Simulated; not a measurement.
# CuF2, rutile type: two electronic states of one cell

An SCF can end in more than one state. Here CuF2, rutile type, a structure type of another compound, with these elements put in, is run from each state found earlier: which lies lowest, and what else changes?

Computed, not measured: unnamed code, DFT, LDA, with U_eff = 3.8 eV on Cu d, plane waves, PAW.

### 1 The structure

It takes space group P4_2/mnm (No. 136, tetragonal). Conventional cell: a = 4.733 Å, b = 4.733 Å, c = 3.111 Å, α = 90.00°, β = 90.00°, γ = 90.00°. Around Cu (site symmetry mmm) lie 6 F at 2.03 to 2.04 Å. F (site symmetry m2m) is surrounded by 3 Cu at 2.03 to 2.04 Å.

Coordinates:

```
Cu F
1.0
     4.73325    0.00000    0.00000
     0.00000    4.73325    0.00000
     0.00000    0.00000    3.11141
Cu F
2 4
Direct
  0.00000 0.00000 0.00000
  0.50000 0.50000 0.50000
  0.30400 0.30400 0.00000
  0.69600 0.69600 0.00000
  0.80400 0.19600 0.50000
  0.19600 0.80400 0.50000
```

The states: A, Cu1 up, Cu2 down (collinear spin); B, Cu1 up, Cu2 up (collinear spin). Each run reads its own saved solution as saved_state.

### 2 State A: the run

Input file input.yaml:

```yaml
crystal:
  lattice:
    - [4.73325169, 0.0, 0.0]
    - [0.0, 4.73325169, 0.0]
    - [0.0, 0.0, 3.11141094]
  atoms:
    - { symbol: Cu, position: [0.0, 0.0, 0.0], spin: 1.0 }
    - { symbol: Cu, position: [0.5, 0.5, 0.5], spin: -1.0 }
    - { symbol: F, position: [0.304, 0.304, 0.0] }
    - { symbol: F, position: [0.696, 0.696, 0.0] }
    - { symbol: F, position: [0.804, 0.196, 0.5] }
    - { symbol: F, position: [0.196, 0.804, 0.5] }
kpoints:
  mp_grid: { grid: [5, 5, 8], shift: [0, 0, 0] }
magnetization:
  spin_polarized: true
scf:
  occupations: { method: fermi_dirac }
  lower_state_search: "off"
  max_iter: 200
hamiltonian:
  pseudopotentials: { kind: paw }
  xc: lda
  hubbard:
    projectors: all-electron-ortho-atomic
    sites: [{ species: Cu, l: d, u_eff: 3.8 }]
basis:
  ecutwfc: 420
  fft_grid_basis: typed
output:
  forces: true
  stress: true
  eigenvalues: true
  bader: true
  populations: true
  elf: true
  write_potential: true
  volumetric_format: npy
  dos:
    e_range: [-12, 8]
    de: 0.05
    projected: { site_lists: { Cu: [Cu], F: [F] } }
checkpoint:
  read: saved_state
```

### 4 State B: the run

Changes to input.yaml since step 2:

```diff
@@ -7,3 +7,3 @@
     - { symbol: Cu, position: [0.0, 0.0, 0.0], spin: 1.0 }
-    - { symbol: Cu, position: [0.5, 0.5, 0.5], spin: -1.0 }
+    - { symbol: Cu, position: [0.5, 0.5, 0.5], spin: 1.0 }
     - { symbol: F, position: [0.304, 0.304, 0.0] }
@@ -14,2 +14,16 @@
   mp_grid: { grid: [5, 5, 8], shift: [0, 0, 0] }
+  band_path:
+    path:
+      - [0.0, 0.0, 0.0]
+      - [0.0, 0.5, 0.0]
+      - [0.5, 0.5, 0.0]
+      - [0.0, 0.0, 0.0]
+      - [0.0, 0.0, 0.5]
+      - [0.0, 0.5, 0.5]
+      - [0.5, 0.5, 0.5]
+      - [0.0, 0.0, 0.5]
+      - [0.0, 0.5, 0.0]
+      - [0.0, 0.5, 0.5]
+      - [0.5, 0.5, 0.0]
+    npoints: 6
 magnetization:
```

(Steps that only read results are left out.)

**Question.** What will these runs give? Wanted: for each run, free energy; largest site moment; size of the net moment; gap; pressure; largest force.

**Answer**, as computed:

```tsv
state	free energy (meV/atom)	largest site moment (μB)	size of the net moment (μB/cell)	gap (eV)	pressure (GPa)	largest force (eV/Å)	SCF cycles
A	4.8	0.72	0.00	0.53	-9.2	0.94	9
B	0.0	0.73	2.00	half-metal	-9.0	0.95	11
```

**Reading.** State B wins by 4.8 meV per atom over A. They differ in kind: A is gapped, B is a half-metal. On this mesh and smearing a half-metal can't be told from a magnetic semiconductor with a tiny gap. Every run converged, so convergence alone does not show that a state is the lowest.

Cost: of two timed runs behind this (inputs of 6 atoms), the shorter took 2.7 min of wall time and the longer 2.8 min, on one thread (processor not recorded). The program was a development build.
